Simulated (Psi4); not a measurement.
# CH4BFO (SMILES OCBF) at DSD-PBEP86/def2-SVPD (density fitting for correlation)

What is the energy change on altering one bond length of CH4BFO at DSD-PBEP86/def2-SVPD (density fitting for correlation)? 

The calculation is run with Psi4 1.11.

5 further runs of the same task are left out: 4 that didn't finish, 1 set aside as unsound or not needed.

### Step 1. Starting point

CH4BFO: 8 atoms, total charge 0, spin state singlet. As SMILES, `OCBF`. Geometry: relaxed at PBE0-D4/def2-TZVP. This is one conformer, not always the lowest.

Bond lengths: O1–C2 1.408 Å, C2–B3 1.560 Å, B3–F4 1.317 Å, O1–H5 0.959 Å, C2–H6 1.105 Å, C2–H7 1.105 Å, B3–H8 1.201 Å. Angles: O1–C2–B3 113.4°, C2–B3–F4 121.5°, O1–C2–H6 112.5°, O1–C2–H7 112.5°, B3–C2–H6 106.7°, B3–C2–H7 106.6°, C2–O1–H5 108.9°, C2–B3–H8 120.7°, F4–B3–H8 117.8°, H6–C2–H7 104.5°.

### Step 2. A single-point energy at DSD-PBEP86/def2-SVPD (density fitting for correlation)

File job.dat:

```
memory 1600 MB

molecule mol {
  0 1
  O     -1.240500     0.762600    -0.169300
  C      0.117900     0.425000    -0.013600
  B      0.368600    -1.112000     0.076000
  F     -0.622900    -1.976700     0.007200
  H     -1.319100     1.717500    -0.217300
  H      0.563100     0.872000     0.893700
  H      0.744200     0.799800    -0.843400
  H      1.481000    -1.545400     0.210800
  units angstrom
  symmetry c1
}

set reference rks
set puream true
set e_convergence 1e-09
set d_convergence 1e-08
set scf_type pk
set dft_radial_points 99
set dft_spherical_points 590
set num_frozen_docc 4

result = energy("dsd-pbep86/def2-SVPD")
print_variables()
```

On the command line:

```
psi4 -n 1 job.dat job.out
```

job.out:

```text
[...]
  Running in c1 symmetry.
[...]
  Nuclear repulsion =  111.226616674822623
[...]
  Multiplicity = 1
[...]
  Nalpha       = 16
  Nbeta        = 16
[...]
    Number of basis functions: 118
[...]
   @RKS iter   1:  -239.41698299690299   -6.75338e-01   4.29730e-03 DIIS/ADIIS
[...]
   @RKS iter  11:  -239.52993009862661   -6.28120e-12   3.17107e-09 DIIS
[...]
    Orbital Energies [Eh]
    ---------------------
    Doubly Occupied:
       1A    -25.742052     2A    -20.074627     3A    -10.906721
       4A     -7.365685     5A     -1.460263     6A     -1.244810
       7A     -0.859104     8A     -0.704979     9A     -0.661725
      10A     -0.613924    11A     -0.608697    12A     -0.570789
      13A     -0.568967    14A     -0.481299    15A     -0.419246
      16A     -0.406468
[...]
  @RKS Final Energy:  -239.52993009862661
   => Energetics <=
    Nuclear Repulsion Energy =            111.2266166748226226
    One-Electron Energy =                -550.0285132290347292
    Two-Electron Energy =                 207.8177635941131030
    DFT Exchange-Correlation Energy =      -8.5457971385275648
    Empirical Dispersion Energy =           0.0000000000000000
    VV10 Nonlocal Energy =                  0.0000000000000000
    Total Energy =                       -239.5299300986266076
[...]
 Multipole Moments:
 ------------------------------------------------------------------------------------
     Multipole            Electronic (a.u.)      Nuclear  (a.u.)        Total (a.u.)
 ------------------------------------------------------------------------------------
 L = 1.  Multiply by 2.5417464519 to convert [e a0] to [Debye]
 Dipole X            :         -1.6061071            2.3478028            0.7416958
 Dipole Y            :         -4.6774371            5.5750187            0.8975816
 Dipole Z            :          0.0238650            0.0164828            0.0403478
 Magnitude           :                                                    1.1650722
[...]
```

Run time: 65 s. Hardware: 1 thread of AMD EPYC, shared host; peak memory 0.7 GiB.

### Step 3. The distorted shape

File ch4bfo.xyz:

```xyz
8
CH4BFO
O     -1.216922     0.476160    -0.154902
C      0.141478     0.138560     0.000798
B      0.392178    -1.398440     0.090398
F     -0.599322    -2.263140     0.021598
H     -1.319100     1.717500    -0.217300
H      0.586678     0.585560     0.908098
H      0.767778     0.513360    -0.829002
H      1.504578    -1.831840     0.225198
```

File run_ase.py:

```python
import numpy as np
from ase.calculators.psi4 import Psi4
from ase.io import read

mol = read('ch4bfo.xyz')
calc = Psi4(atoms=mol, method='dsd-pbep86', basis='def2-SVPD', memory='1600MB', num_threads=1, charge=0, multiplicity=1, label='ch4bfo')
calc.psi4.set_options({'puream': True, 'e_convergence': 1e-09, 'd_convergence': 1e-08, 'scf_type': 'pk', 'dft_radial_points': 99, 'dft_spherical_points': 590, 'num_frozen_docc': 4})
mol.calc = calc

print(f'energy: {mol.get_potential_energy():.6f} eV')
```

On the command line:

```
python run_ase.py
```

ch4bfo.dat:

```text
[...]
  Running in c1 symmetry.
[...]
  Nuclear repulsion =  109.863250654592363
[...]
  Multiplicity = 1
[...]
  Nalpha       = 16
  Nbeta        = 16
[...]
    Number of basis functions: 118
[...]
   @RKS iter   1:  -239.34245767655096   -7.80039e-01   4.45060e-03 ADIIS/DIIS
[...]
   @RKS iter  12:  -239.47813106324094   -4.80327e-12   2.04476e-09 DIIS
[...]
    Orbital Energies [Eh]
    ---------------------
    Doubly Occupied:
       1A    -25.741527     2A    -20.092699     3A    -10.904150
       4A     -7.365588     5A     -1.459863     6A     -1.204742
       7A     -0.839977     8A     -0.704233     9A     -0.637880
      10A     -0.607807    11A     -0.585815    12A     -0.566719
      13A     -0.565036    14A     -0.473014    15A     -0.407841
      16A     -0.399599
[...]
  @RKS Final Energy:  -239.47813106324094
   => Energetics <=
    Nuclear Repulsion Energy =            109.8632506545923633
    One-Electron Energy =                -547.4847423950111533
    Two-Electron Energy =                 206.6588434485386188
    DFT Exchange-Correlation Energy =      -8.5154827713607837
    Empirical Dispersion Energy =           0.0000000000000000
    VV10 Nonlocal Energy =                  0.0000000000000000
    Total Energy =                       -239.4781310632409372
[...]
 Multipole Moments:
 ------------------------------------------------------------------------------------
     Multipole            Electronic (a.u.)      Nuclear  (a.u.)        Total (a.u.)
 ------------------------------------------------------------------------------------
 L = 1.  Multiply by 2.5417464519 to convert [e a0] to [Debye]
 Dipole X            :         -1.5936462            2.3264108            0.7327646
 Dipole Y            :         -4.8578669            5.8349026            0.9770357
 Dipole Z            :          0.0326783            0.0034197            0.0360979
 Magnitude           :                                                    1.2218207
[...]
```

Standard output:

```text
energy: -6525.644453 eV
```

Wall time 62 s (1 thread of AMD EPYC, shared host); peak memory 0.72 GiB.

### Step 4. Outcome

At DSD-PBEP86/def2-SVPD (density fitting for correlation), 4 core orbitals frozen:

| quantity | value |
| --- | --- |
| first shape: total energy | -239.85626 Eh |
| first shape: HOMO energy (SCF part's orbitals) | -11.06 eV |
| first shape: LUMO energy (SCF part's orbitals) | 1.45 eV |
| first shape: HOMO–LUMO gap (SCF part's orbitals) | 12.51 eV |
| distorted shape: total energy | -239.81301 Eh |
| distorted shape: HOMO energy (SCF part's orbitals) | -10.87 eV |
| distorted shape: LUMO energy (SCF part's orbitals) | 0.91 eV |
| distorted shape: HOMO–LUMO gap (SCF part's orbitals) | 11.79 eV |
| energy change with the O1–H5 bond stretched from 0.959 to 1.247 Å | 1.177 eV |

What this shows: With the O1–H5 bond stretched from 0.959 to 1.247 Å the energy rises by 1.18 eV (114 kJ/mol). The first shape isn't relaxed at this level, so the change isn't measured from a minimum.
